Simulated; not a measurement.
**Hf2Te: further runs on a relaxed guess**

Aim: for this structure of Hf2Te, see whether it has a gap, which orbitals make up the states near it and how charge is shared, tighten the relaxation and test it by its phonons.

Computed with an electronic-structure code (DFT PBE, scalar-relativistic, plane waves, PAW, unless a step's input says otherwise).

## Step 1: Starting point

It takes space group P4/nmm (No. 129, tetragonal). The conventional cell has a = 3.797 Å, b = 3.797 Å, c = 10.579 Å, α = 90.00°, β = 90.00°, γ = 90.00°. Hf (site symmetry 4mm) has 4 Te at 3.00 Å and 5 Hf at 3.06 to 3.20 Å in its first shell of neighbours. Hf (site symmetry 4mm) is surrounded by 9 Hf at 2.99 to 3.20 Å and 1 Te at 3.08 Å. Around Te (site symmetry 4mm) lie 5 Hf at 3.00 to 3.08 Å.

Coordinates:

```cif
data_structure
_symmetry_space_group_name_H-M 'P4/nmm:1'
_symmetry_Int_Tables_number 129
_cell_length_a 3.7973
_cell_length_b 3.7973
_cell_length_c 10.5792
_cell_angle_alpha 90.000
_cell_angle_beta 90.000
_cell_angle_gamma 90.000
_cell_volume 152.55
loop_
_atom_site_label
_atom_site_type_symbol
_atom_site_symmetry_multiplicity
_atom_site_Wyckoff_symbol
_atom_site_fract_x
_atom_site_fract_y
_atom_site_fract_z
_atom_site_occupancy
Hf1 Hf 2 c 0.50000 0.00000 0.77273 1
Hf2 Hf 2 c 0.50000 0.00000 0.06194 1
Te1 Te 2 c 0.50000 0.00000 0.35297 1
```

The cell was relaxed beforehand at this level, from a database cell with other species swapped in; it is a trial structure. At a tolerance of 0.05 Å it has space group P4/nmm (No. 129); it has 25.42 Å³/atom, an uncorrected energy of -0.48 eV/atom over the elements.

## Step 2: Static run: bands, density of states and charges

File input.yaml:

```yaml
crystal:
  lattice:
    - [3.7973182548, 0.0, 0.0]
    - [0.0, 3.7973182548, 0.0]
    - [0.0, 0.0, 10.5792112007]
  atoms:
    - { symbol: Hf, position: [0.5, 0.0, 0.7727347527] }
    - { symbol: Hf, position: [0.0, 0.5, 0.2272652473] }
    - { symbol: Hf, position: [0.5, 0.0, 0.061942] }
    - { symbol: Hf, position: [0.0, 0.5, 0.938058] }
    - { symbol: Te, position: [0.5, 0.0, 0.3529659983] }
    - { symbol: Te, position: [0.0, 0.5, 0.6470340017] }
basis:
  ecutwfc: 420
kpoints:
  mp_grid: { grid: [10, 10, 4] }
  band_path:
    path:
      - [[0.0, 0.0, 0.0], [0.0, 0.5, 0.0], [0.5, 0.5, 0.0], [0.0, 0.0, 0.0], [0.0, 0.0, 0.5], [0.0, 0.5, 0.5], [0.5, 0.5, 0.5], [0.0, 0.0, 0.5]]
      - [[0.0, 0.5, 0.0], [0.0, 0.5, 0.5]]
      - [[0.5, 0.5, 0.0], [0.5, 0.5, 0.5]]
    npoints: 14
hamiltonian:
  xc: pbe
scf:
  occupations: { method: gaussian, width: 0.1 }
  n_extra_bands: 15
output:
  forces: true
  stress: true
  eigenvalues: true
  populations: true
  dos: { projected: true, de: 0.02, nscf_kmesh: { grid: [12, 12, 5] } }
  bader: true
  write_density: true
  write_potential: true
  elf: true
  volumetric_format: npy
```

Started as:

```bash
$ dft run input.yaml --threads 1 --pin off --max-ram 2560MiB --backend cpu --events-out ev --progress --plain --runs-dir out
```

Log:

```text
Warning: RAYON_NUM_THREADS=1 ignored (pool sized by the plan → 1); use --threads N
scf.n_extra_bands = 15 over 68 filled bands (N_el = 136.0): the run solves 83 bands
Engine: dft, aarch64-unknown-linux-gnu
Pseudopotentials: kind: paw
Pseudopotential: Hf, paw, valence charge 26, recommended cutoff 420 eV (normal), Hf.paw
Pseudopotential: Te, paw, valence charge 16, recommended cutoff 420 eV (normal), Te.paw
Functional definition: PBE
  parameter kappa = 0.804
  parameter beta = 0.06672455060314922
  exchange = pbe_x(kappa = kappa, mu = beta*pi^2/3)
  correlation = pbe_c(beta = beta)
Crystal: 6 atoms, lattice volume = 152.548 Å³
Basis set: ecut = 420 eV, 2971 PW (Γ), exchange–correlation on 54×54×144 points (8 copies of the dense FFT grid, shifted against one another)
Bands: 83, of which v1, the nominal top of the filled ones, is band 68 counted from 1 (67 counted from 0)
Symmetry: 16 space group operations
Space group: P4/nmm (ITA 129), of the structure as read, at distance tolerance 5.3e-5 Å
k-points: 63 of 400
Non-local potential: Hf, projectors of the file, l = 0: 3, l = 1: 2, l = 2: 2, l = 3: 3
Non-local potential: Te, projectors of the file, l = 0: 2, l = 1: 2, l = 2: 2, l = 3: 2
PAW form: soft (Blöchl's): semilocal exchange-correlation on the pseudo side does not see the compensation charge
PAW one-centre angular grid: Hf, 590 points (default); XC on 64 Gauss nodes
PAW one-centre angular grid: Te, 590 points (default); XC on 64 Gauss nodes
Initial density: superposition of atomic densities (neutral atoms: chi_scale 0, normalization atom), corrected by the library's trained network
Initial wavefunctions: pseudopotential atomic-orbital guess
Functional: x = pbe(κ = 0.804, μ = 0.2195149727645171), c = pbe(β = 0.06672455060314922)
SCF iter   1: F=—  HF=-76848.318392 eV  |F-HF|=—  |Δ(HF+E_count)|=         —  Δρ=7.85e-3  dr2=7.24e-1  ethr=1.77e-3  ⟨swp⟩=5.7  Hψ=17189  notcnv=0  defer=25
preconditioner: auto → LDOS  [metal: Δε(μ)=0.007 eV  Ē_g=16.871 eV  σ=0.100 eV  W_gap=0.04  n_scr=56 (ndim 8)  ℏωp=31.2 eV  f_vac=0.056  D(μ)=4.41/eV (n_scr^D=26)  β→1.0]
SCF iter   2: F=—  HF=-76848.267451 eV  |F-HF|=—  |Δ(HF+E_count)|=   5.09e-2  Δρ=3.95e-3  dr2=7.98e-2  ethr=5.32e-4  ⟨swp⟩=2.0  Hψ=6797  notcnv=0  defer=412
SCF iter   3: F=—  HF=-76848.259140 eV  |F-HF|=—  |Δ(HF+E_count)|=   8.31e-3  Δρ=1.50e-3  dr2=9.69e-3  ethr=5.87e-5  ⟨swp⟩=2.0  Hψ=8376  notcnv=0  defer=412
SCF iter   4: F=—  HF=-76848.257611 eV  |F-HF|=—  |Δ(HF+E_count)|=   1.53e-3  Δρ=3.26e-4  dr2=4.07e-4  ethr=7.13e-6  ⟨swp⟩=2.0  Hψ=7855  notcnv=0  defer=412
SCF iter   5: F=—  HF=-76848.257594 eV  |F-HF|=—  |Δ(HF+E_count)|=   1.72e-5  Δρ=9.63e-5  dr2=1.72e-5  ethr=2.99e-7  ⟨swp⟩=2.0  Hψ=7465  notcnv=0  defer=412
SCF iter   6: F=—  HF=-76848.257576 eV  |F-HF|=—  |Δ(HF+E_count)|=   1.80e-5  Δρ=4.39e-5  dr2=2.70e-6  ethr=1.27e-8  ⟨swp⟩=2.1  Hψ=9522  notcnv=0  defer=406
SCF iter   7: F=—  HF=-76848.257574 eV  |F-HF|=—  |Δ(HF+E_count)|=   1.67e-6  Δρ=1.16e-5  dr2=2.79e-7  ethr=1.98e-9  ⟨swp⟩=2.1  Hψ=9153  notcnv=0  defer=406
SCF iter   8: F=-76848.257574 eV  HF=-76848.257574 eV  |F-HF|=2.91e-9  |Δ(HF+E_count)|=   1.52e-7  Δρ=3.47e-6  dr2=1.87e-8  ethr=7.35e-11  ⟨swp⟩=15.0  Hψ=42268  notcnv=0
SCF 1 converged in 8 iterations: F = -76848.257574 eV  dr2 = 1.87e-8
NSCF: frozen V_eff on 129 k-points
NSCF: frozen V_eff on 84 k-points
SCF converged after 8 iterations
Free energy (F): -76848.257574 eV
Harris-Foulkes:  -76848.257574 eV  (|F-HF|=2.91e-9)
Internal energy: -76848.233139 eV  (E = F + TS)
E sigma→0 (E₀):  -76848.245356 eV
Entropy (-TS):   -0.024436 eV (-4.073 meV/atom)
Fermi energy:    15.938683 eV
--- Per-component energies (eV) ---
  E_band       = -601.904420
  E_kinetic    = 2055.226146
  E_local      = -31596.679837  (includes V_loc(G=0)·N_el)
  E_nonlocal   = -5598.060750
  E_hartree    = 15439.129397
  E_xc         = -1448.716543
  E_vxc        = -1273.072926  (∫ρ·V_xc dr)
  E_paw        = -37034.541381  (= ΣΔE_a)
  E_vpaw       = 4932.431389  (= ΣTr[D̂ρ^β])
  E_aug_tail   = -0.000359  (compensation charges beyond the density's cutoff)
  E_ewald      = -18664.589812
  E_smearing   = -0.024436  (= −TS)
  E_closure    = -0.000000  (closes the sum)
  Σ components = -76848.257574   (vs F -76848.257574, Δ=0.00e0)
--- Forces (eV/Å), atoms counted from 1 ---
  atom   1  Hf     0.00000000     0.00000000    -0.00077506
  atom   2  Hf     0.00000000     0.00000000     0.00077506
  atom   3  Hf     0.00000000     0.00000000    -0.00170488
  atom   4  Hf     0.00000000     0.00000000     0.00170488
  atom   5  Te     0.00000000     0.00000000     0.00008940
  atom   6  Te     0.00000000     0.00000000    -0.00008940
  max |Σ_I F_I| component: 4.34e-19 eV/Å
--- Stress (GPa, compression-positive) ---
        0.002222       0.000000       0.000000
        0.000000       0.002222       0.000000
        0.000000       0.000000       0.006996
  P = ⅓ Tr σ = 0.0038 GPa (0.038 kbar)
--- Band table (eV; the first three rows and the last of 63) ---
  k-point 0: bands = ["-46.6142", "-46.6136", "-45.7483", "-45.6641", "-21.3189", "-21.3187", "-21.3132", "-21.3127", "-21.3119", "-21.3119", "-21.3104", "-21.3104", "-21.3069", "-21.3065", "-15.2922", "-15.2922", "-15.2807", "-15.2807", "-15.2472", "-15.1973", "-14.5578", "-14.5379", "-14.5379", "-14.3626", "-14.0724", "-14.0724", "3.0982", "3.3535", "3.3880", "3.3880", "3.3880", "3.3880", "3.4136", "3.4137", "3.4157", "3.4158", "3.4249", "3.4249", "3.4253", "3.4253", "3.4606", "3.6477", "4.2682", "4.2832", "4.2832", "4.2907", "4.2917", "4.3118", "4.3123", "4.3123", "4.3173", "4.3459", "4.3561", "4.3561", "4.3604", "4.3604", "9.4885", "11.6836", "11.7188", "13.2830", "13.6640", "13.8815", "13.8815", "14.3126", "14.3126", "14.4321", "15.9241", "16.1934", "16.5522", "16.5522", "17.3791", "17.6271", "17.6831", "17.6831", "17.9237", "18.2688", "18.2688", "18.2909", "18.5396", "19.3942", "19.6357", "19.9501", "20.9667"]
  k-point 1: bands = ["-46.6142", "-46.6136", "-45.7483", "-45.6641", "-21.3189", "-21.3187", "-21.3132", "-21.3127", "-21.3119", "-21.3119", "-21.3104", "-21.3104", "-21.3069", "-21.3065", "-15.2922", "-15.2922", "-15.2807", "-15.2807", "-15.2473", "-15.1972", "-14.5578", "-14.5379", "-14.5379", "-14.3626", "-14.0724", "-14.0724", "3.1122", "3.3475", "3.3880", "3.3880", "3.3880", "3.3880", "3.4136", "3.4137", "3.4157", "3.4158", "3.4249", "3.4249", "3.4254", "3.4254", "3.4597", "3.6365", "4.2693", "4.2832", "4.2832", "4.2907", "4.2917", "4.3108", "4.3123", "4.3123", "4.3173", "4.3459", "4.3561", "4.3561", "4.3604", "4.3604", "9.6424", "10.8848", "12.4999", "13.2853", "13.6352", "13.8970", "13.8970", "14.2910", "14.2910", "14.4218", "15.9426", "16.1936", "16.5514", "16.5514", "17.3255", "17.3781", "17.6857", "17.6857", "17.7482", "18.3047", "18.3047", "18.5409", "18.6308", "19.2552", "19.5714", "20.1166", "20.9307"]
  k-point 2: bands = ["-46.6142", "-46.6136", "-45.7483", "-45.6641", "-21.3189", "-21.3187", "-21.3132", "-21.3127", "-21.3119", "-21.3119", "-21.3104", "-21.3104", "-21.3069", "-21.3065", "-15.2922", "-15.2922", "-15.2807", "-15.2807", "-15.2473", "-15.1971", "-14.5578", "-14.5379", "-14.5379", "-14.3626", "-14.0724", "-14.0724", "3.1277", "3.3400", "3.3880", "3.3880", "3.3880", "3.3880", "3.4136", "3.4137", "3.4157", "3.4158", "3.4249", "3.4249", "3.4254", "3.4254", "3.4587", "3.6253", "4.2703", "4.2832", "4.2832", "4.2907", "4.2917", "4.3099", "4.3123", "4.3123", "4.3173", "4.3459", "4.3561", "4.3561", "4.3604", "4.3604", "9.9389", "10.3577", "12.9109", "13.2875", "13.5694", "13.9143", "13.9143", "14.2676", "14.2676", "14.4117", "15.9612", "16.1938", "16.5508", "16.5508", "17.2318", "17.3771", "17.3969", "17.6877", "17.6877", "18.3428", "18.3428", "18.5423", "18.9402", "19.3612", "19.5112", "19.9483", "20.9535"]
  k-point 62: bands = ["-46.6105", "-46.6105", "-45.7035", "-45.7035", "-21.3181", "-21.3181", "-21.3146", "-21.3146", "-21.3139", "-21.3139", "-21.3125", "-21.3125", "-21.2941", "-21.2941", "-15.3707", "-15.3707", "-15.3484", "-15.3484", "-15.2003", "-15.2003", "-14.6602", "-14.6602", "-14.4545", "-14.4545", "-14.0475", "-14.0475", "3.3822", "3.3822", "3.3900", "3.3900", "3.3900", "3.3900", "3.4205", "3.4205", "3.4210", "3.4210", "3.4229", "3.4229", "3.4245", "3.4245", "4.2697", "4.2697", "4.2748", "4.2748", "4.3084", "4.3084", "4.3144", "4.3144", "4.3283", "4.3283", "4.3393", "4.3393", "4.3810", "4.3810", "4.7171", "4.7171", "11.0212", "11.0212", "11.5323", "11.5323", "12.1060", "12.1060", "13.9868", "13.9868", "14.5704", "14.5704", "15.4796", "15.4796", "16.3459", "16.3459", "16.8332", "16.8332", "18.3193", "18.3193", "19.2173", "19.2173", "19.3635", "19.3635", "19.4598", "19.4598", "19.9866", "19.9866", "20.2602"]
--- Löwdin populations: 6 sites ---
  site symbol       q [e]
     0     Hf     25.7787
     1     Hf     25.7787
     2     Hf     25.8893
     3     Hf     25.8893
     4     Te     16.1084
     5     Te     16.1084
  spilling = 0.003289 (of n_electrons = 136.000000)
--- Bader charges: 6 sites ---
  site symbol  charge [e]  shift [e]
     0     Hf      0.6511     0.0000
     1     Hf      0.6512     0.0000
     2     Hf      0.3950     0.0000
     3     Hf      0.3949     0.0000
     4     Te     -1.0461     0.0000
     5     Te     -1.0461     0.0000
  estimated error of the sums over rays = 9.3e-4 e
```

It took 3.6 min on 1 thread of Arm Neoverse V1, shared host; peak memory 1.1 GiB.

By site:

```tsv
atom	Löwdin electrons	Bader charge (e)	Bader volume (Å³)
Hf1	25.78	+0.65	20.5
Hf2	25.78	+0.65	20.5
Hf3	25.89	+0.40	20.0
Hf4	25.89	+0.39	20.0
Te5	16.11	-1.05	35.8
Te6	16.11	-1.05	35.8
```

The Löwdin counts miss 0.45 of the 136 electrons, which the atomic orbitals do not span, so they are no charges.

bands.tsv at the labelled points (eV, zero at the Fermi level; the bands nearest the Fermi level):

| point | band 65 | band 66 | band 67 | band 68 | band 69 | band 70 | band 71 | band 72 |
| --- | --- | --- | --- | --- | --- | --- | --- | --- |
| Γ | -1.63 | -1.51 | -0.01 | 0.26 | 0.61 | 0.61 | 1.44 | 1.69 |
| X | -0.88 | -0.88 | -0.47 | -0.47 | -0.30 | -0.30 | 1.60 | 1.60 |
| M | -1.36 | -1.36 | -0.46 | -0.46 | 0.35 | 0.35 | 1.35 | 1.35 |
| Γ | -1.63 | -1.51 | -0.01 | 0.26 | 0.61 | 0.61 | 1.44 | 1.69 |
| Z | -1.67 | -1.53 | 0.02 | 0.26 | 0.61 | 0.61 | 1.29 | 1.44 |
| R | -1.28 | -1.28 | -0.50 | -0.50 | -0.07 | -0.07 | 1.59 | 1.59 |
| A | -1.37 | -1.37 | -0.46 | -0.46 | 0.41 | 0.41 | 0.90 | 0.90 |
| Z | -1.67 | -1.53 | 0.02 | 0.26 | 0.61 | 0.61 | 1.29 | 1.44 |
| X | -0.88 | -0.88 | -0.47 | -0.47 | -0.30 | -0.30 | 1.60 | 1.60 |
| R | -1.28 | -1.28 | -0.50 | -0.50 | -0.07 | -0.07 | 1.59 | 1.59 |
| M | -1.36 | -1.36 | -0.46 | -0.46 | 0.35 | 0.35 | 1.35 | 1.35 |
| A | -1.37 | -1.37 | -0.46 | -0.46 | 0.41 | 0.41 | 0.90 | 0.90 |

Counts of states by energy window (eV from the Fermi level), total and by projection:

```
from  to  total  Hf 6s  Hf 5d  Te 5p
  -6  -5   2.81   0.74   0.43   1.49
  -5  -4   3.24   0.47   0.76   1.88
  -4  -3   3.74   0.44   1.13   1.99
  -3  -2   4.93   0.35   2.37   2.06
  -2  -1   4.79   0.38   3.39   0.80
  -1   0   4.24   0.13   3.62   0.28
   0   1   4.88   0.11   4.22   0.29
   1   2   5.21   0.24   4.16   0.40
   2   3   6.41   0.50   4.67   0.65
   3   4   6.34   0.46   4.71   0.52
```

The solved bands begin to run out at 4.3 eV, so nothing above is shown.

Below -6 eV lie 112 or so more states.

Density in a lattice plane of the grid's cell (edges 3.80 and 10.58 Å, at 0.000 of the third edge), which holds Hf and Te.

Values in e/Å³, 12 rows by 6 columns:
```
 0.15  0.18  0.23  0.25  0.23  0.18
 0.14  0.19  1.42  6.04  1.42  0.19
 0.12  0.19  5.40 26.16  5.40  0.19
 0.12  0.12  0.18  0.37  0.18  0.12
 0.06  0.05  0.04  0.03  0.04  0.05
 0.02  0.04  0.09  0.12  0.09  0.04
 0.06  0.17  0.76  2.56  0.76  0.17
 0.12  0.31  2.91 14.10  2.91  0.31
 0.12  0.18  0.36  0.49  0.36  0.18
 0.14  0.14  0.22  0.43  0.22  0.14
 0.15  0.22  5.45 26.69  5.45  0.22
 0.14  0.18  1.25  5.33  1.25  0.18
```
Columns run along the first of these edges and rows up along the second, over one cell in 6 and 12 even steps from the bottom left corner. Atoms in the plane (fractional): Hf at (0.50, 0.77), Hf at (0.50, 0.06), Te at (0.50, 0.35).

ELF in the same plane.

Values, 12 rows by 6 columns:
```
0.55 0.68 0.53 0.31 0.53 0.68
0.57 0.28 0.41 0.72 0.41 0.28
0.25 0.09 0.72 0.80 0.72 0.09
0.19 0.15 0.11 0.19 0.11 0.15
0.09 0.08 0.07 0.05 0.07 0.08
0.02 0.07 0.41 0.61 0.41 0.07
0.09 0.58 0.55 0.37 0.55 0.58
0.19 0.59 0.30 0.01 0.30 0.59
0.25 0.47 0.59 0.49 0.59 0.47
0.57 0.34 0.12 0.17 0.12 0.34
0.55 0.14 0.70 0.81 0.70 0.14
0.43 0.18 0.36 0.74 0.36 0.18
```
Columns run along the first of these edges and rows up along the second, over one cell in 6 and 12 even steps from the bottom left corner. Atoms in the plane (fractional): Hf at (0.50, 0.77), Hf at (0.50, 0.06), Te at (0.50, 0.35).

Both are smooth fields of the valence electrons: close to the nuclei they are not physical.

Outside the cores ELF peaks at 0.74 beside Te, off the lines to its neighbours, 1.3 Å from Te; 0.70 between the atoms, 1.8 Å from Hf.

(Part 1 of 3 ends here.)
